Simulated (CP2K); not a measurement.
**GFN2-xTB run of C4H5Ga (SMILES C=CC#[C][GaH2])**

Aim: the energy change on altering one bond length of C4H5Ga at GFN2-xTB, from 2 runs. 

The results are computed with CP2K 2026.2.

3 further runs of the same task are left out: 1 that didn't finish, 2 set aside as unsound or not needed.

## Step 1: The molecule

C4H5Ga: 10 atoms, total charge 0, spin state singlet. As SMILES, `C=CC#[C][GaH2]`. The shape comes from GFN2-xTB, which is rough for such elements, and wasn't checked as a minimum.

Bond lengths: C1–C2 1.329 Å, C2–C3 1.411 Å, C3–C4 1.219 Å, C4–Ga5 1.947 Å, C1–H6 1.076 Å, C1–H7 1.077 Å, C2–H8 1.083 Å, Ga5–H9 1.564 Å, Ga5–H10 1.563 Å. Some angles: C1–C2–C3 123.3°, C2–C3–C4 179.4°, C3–C4–Ga5 179.0°, C1–C2–H8 121.3°, C3–C2–H8 115.4°, C2–C1–H6 121.6°, C2–C1–H7 121.5°, C4–Ga5–H9 120.0°, C4–Ga5–H10 120.3°, H6–C1–H7 116.9°.

## Step 2: Energy and forces at GFN2-xTB

File molecule.inp:

```
&GLOBAL
   PROJECT molecule
   RUN_TYPE ENERGY_FORCE
   PRINT_LEVEL MEDIUM
&END

&FORCE_EVAL
   METHOD Quickstep
   &DFT
      CHARGE 0
      MULTIPLICITY 1
      ! Quickstep
      &QS
         METHOD XTB
         EPS_DEFAULT 1.0E-10
         &XTB
            GFN_TYPE TBLITE
            &TBLITE
               METHOD GFN2
            &END
            CHECK_ATOMIC_CHARGES F
         &END
      &END
      &POISSON
         PERIODIC NONE
         POISSON_SOLVER ANALYTIC
      &END
      ! SCF settings
      &SCF
         SCF_GUESS ATOMIC
         EPS_SCF 1.0E-06
         MAX_SCF 150
         ADDED_MOS 4
         &DIAGONALIZATION
            ALGORITHM STANDARD
         &END
         &MIXING
            METHOD DIRECT_P_MIXING
            ALPHA 0.4
         &END
         &SMEAR ON
            METHOD FERMI_DIRAC
            ELECTRONIC_TEMPERATURE [K] 300
         &END
      &END
      &PRINT
         &MOMENTS
            PERIODIC F
            REFERENCE COM
            MAX_MOMENT 1
         &END
         &MO ON
            ENERGIES T
            OCCUPATION_NUMBERS T
            NDIGITS 6
            &EACH
               QS_SCF 0
            &END
            ADD_LAST NUMERIC
         &END
         &HIRSHFELD OFF
         &END
      &END
   &END
   ! structure
   &SUBSYS
      &CELL
         ABC [angstrom] 15.2 18.3 17.4
         PERIODIC NONE
      &END
      &COORD
         C     -1.036610    -1.685020     1.468590
         C      0.130380    -1.344480     0.931350
         C      0.297640    -0.226460     0.086810
         C      0.451050     0.733220    -0.648790
         Ga     0.672780     2.283310    -1.806140
         H     -1.132730    -2.544960     2.108800
         H     -1.930450    -1.113490     1.281390
         H      1.027350    -1.921950     1.120680
         H      0.274810     3.705260    -1.291690
         H      1.245770     2.114570    -3.251010
      &END
      &TOPOLOGY
         &CENTER_COORDINATES
         &END
      &END
   &END
   &PRINT
      &FORCES ON
      &END
   &END
&END
```

The run is started by

```
$ OMP_NUM_THREADS=1 cp2k.psmp -i molecule.inp -o molecule.out
```

The log of the run:

```text
CP2K| version string:                                       CP2K version 2026.2
[...]
 GLOBAL| Method name                                                        CP2K
[...]
 GLOBAL| Run type                                                   ENERGY_FORCE
[...]
                             - Atoms:                                         10
[...]
                             - Spherical basis functions:                     30
[...]
 Number of electrons:                                                         24
[...]
  *** SCF run converged in    15 steps ***
[...]
  Fermi energy:                                                -0.29204261498594
[...]
 TB_DIPOLE| Moment [Debye]         -0.24013924      -1.18803784       0.90784423
 TB_DIPOLE| Derivative [a.u.]       0.00000000       0.00000000       0.00000000
[...]
 ENERGY| Total FORCE_EVAL ( QS ) energy [hartree]            -12.174258069339917
 FORCES| Atomic forces [hartree/bohr]
 FORCES|   Atom     x               y               z               |f|
 FORCES|      1  2.77236308E-05 -1.13361496E-05 -8.68832878E-05   9.19011082E-05
 FORCES|      2 -4.06755159E-05  1.30266543E-04  4.42221426E-05   1.43455456E-04
 FORCES|      3 -5.40108003E-05  4.27025994E-06 -2.41625752E-04   2.47625535E-04
 FORCES|      4  4.07751763E-05  7.33689196E-05  7.05823586E-05   1.09669881E-04
 FORCES|      5 -3.37386916E-05 -5.13658834E-05  8.45125683E-05   1.04494629E-04
 FORCES|      6  2.85723209E-05 -7.22516450E-05  5.04551712E-05   9.26412545E-05
 FORCES|      7 -5.26810466E-05  7.45525043E-05  3.11830098E-05   9.64663085E-05
 FORCES|      8  7.49979992E-05 -1.03809919E-04  5.01931363E-05   1.37551991E-04
 FORCES|      9 -1.54294366E-05 -4.17338171E-06 -6.46430376E-06   1.72415734E-05
 FORCES|     10  2.44663640E-05 -3.95212482E-05  3.82495690E-06   4.66386355E-05
 FORCES| Sum     1.60682150E-16  1.73946686E-17 -1.32769026E-16
 FORCES| Total atomic force                                       2.09162478E-16
[...]
```

Run time: 0.49 s. Hardware: 1 thread of Arm Neoverse N1, shared host; peak memory 0.14 GiB.

## Step 3: The distorted shape, same level

File run.inp:

```
&global
 project_name run
 run_type ENERGY_FORCE
 print_level MEDIUM
&end global

&force_eval
 method Quickstep
 &dft
  &qs
   method XTB
   eps_default 1.0E-10
   &xtb
    gfn_type TBLITE
    &tblite
     method GFN2
    &end tblite
    check_atomic_charges F
   &end xtb
  &end qs
  &poisson
   periodic NONE
   poisson_solver ANALYTIC
  &end poisson
  &scf
   scf_guess ATOMIC
   eps_scf 1.0E-06
   max_scf 150
   added_mos 4
   &diagonalization
    algorithm STANDARD
   &end diagonalization
   &mixing
    method DIRECT_P_MIXING
    alpha 0.4
   &end mixing
   &smear ON
    method FERMI_DIRAC
    electronic_temperature [K] 300
   &end smear
  &end scf
  &print
   &moments
    periodic F
    reference COM
    max_moment 1
   &end moments
   &mo ON
    energies T
    occupation_numbers T
    ndigits 6
    &each
     qs_scf 0
    &end each
    add_last NUMERIC
   &end mo
   &hirshfeld OFF
   &end hirshfeld
  &end print
 &end dft
 &subsys
  &cell
   abc 15.2 18.4 17.4
   periodic NONE
  &end cell
  &coord
   C     -1.053335    -1.796817     1.553041
   C      0.113655    -1.456277     1.015801
   C      0.297640    -0.226460     0.086810
   C      0.451050     0.733220    -0.648790
   Ga     0.672780     2.283310    -1.806140
   H     -1.149455    -2.656757     2.193251
   H     -1.947175    -1.225287     1.365841
   H      1.010625    -2.033747     1.205131
   H      0.274810     3.705260    -1.291690
   H      1.245770     2.114570    -3.251010
  &end coord
  &topology
   &center_coordinates
   &end center_coordinates
  &end topology
 &end subsys
 &print
  &forces ON
  &end forces
 &end print
&end force_eval
```

The run is started by

```
$ OMP_NUM_THREADS=1 cp2k.psmp run.inp > run.out
```

The log of the run:

```text
CP2K| version string:                                       CP2K version 2026.2
[...]
 GLOBAL| Method name                                                        CP2K
[...]
 GLOBAL| Run type                                                   ENERGY_FORCE
[...]
                             - Atoms:                                         10
[...]
                             - Spherical basis functions:                     30
[...]
 Number of electrons:                                                         24
[...]
  *** SCF run converged in    14 steps ***
[...]
  Fermi energy:                                                -0.28366091848688
[...]
 TB_DIPOLE| Moment [Debye]         -0.26689769      -1.14345913       0.88206858
 TB_DIPOLE| Derivative [a.u.]       0.00000000       0.00000000       0.00000000
[...]
 ENERGY| Total FORCE_EVAL ( QS ) energy [hartree]            -12.163336627100838
 FORCES| Atomic forces [hartree/bohr]
 FORCES|   Atom     x               y               z               |f|
 FORCES|      1  7.01993370E-03  7.51484285E-03 -7.26727374E-03   1.25922833E-02
 FORCES|      2  2.12060155E-03  4.51820316E-02 -3.28885656E-02   5.59246875E-02
 FORCES|      3 -8.05305624E-03 -4.86979631E-02  3.67271216E-02   6.15241805E-02
 FORCES|      4 -1.28785979E-03 -8.18656047E-03  6.36745192E-03   1.04509712E-02
 FORCES|      5  4.10152042E-06  9.42186254E-05 -1.89469032E-05   9.61922917E-05
 FORCES|      6  9.60806102E-04 -5.72397695E-06 -2.13417966E-04   9.84239990E-04
 FORCES|      7 -4.65082759E-04 -1.58980124E-04  3.06738443E-04   5.79366140E-04
 FORCES|      8 -2.91754516E-04  4.46439864E-03 -3.12861738E-03   5.45932438E-03
 FORCES|      9 -5.92125578E-05 -2.08875186E-05  1.26581694E-04   1.41298764E-04
 FORCES|     10  5.15229855E-05 -1.85376475E-04 -1.10721247E-05   1.92721684E-04
 FORCES| Sum    -2.17931413E-16  1.69352379E-16  2.16169584E-16
 FORCES| Total atomic force                                       3.50576123E-16
[...]
```

Run time: 0.49 s. Hardware: 1 thread of Arm Neoverse N1, shared host; peak memory 0.14 GiB.

## Step 4: Results

Level: GFN2-xTB.

| quantity | value |
| --- | --- |
| first shape: total energy | -12.17426 Eh |
| first shape: dipole moment (from atomic charges alone) | 1.51 D |
| first shape: HOMO energy | -10.93 eV |
| first shape: LUMO energy | -7.05 eV |
| first shape: HOMO–LUMO gap | 3.88 eV |
| first shape: largest force on an atom | 0.013 eV/Å |
| distorted shape: total energy | -12.16334 Eh |
| distorted shape: dipole moment (from atomic charges alone) | 1.47 D |
| distorted shape: HOMO energy | -11.07 eV |
| distorted shape: LUMO energy | -6.82 eV |
| distorted shape: HOMO–LUMO gap | 4.25 eV |
| distorted shape: largest force on an atom | 3.164 eV/Å |
| energy change with the C2–C3 bond stretched from 1.411 to 1.552 Å | 0.297 eV |

In words: With the C2–C3 bond stretched from 1.411 to 1.552 Å the energy rises by 0.30 eV (6.9 kcal/mol). The dipole (first shape) comes from point charges on the atoms alone, without atomic dipoles, so it is partial. The dipole (distorted shape) comes from point charges on the atoms alone, without atomic dipoles, so it is partial.
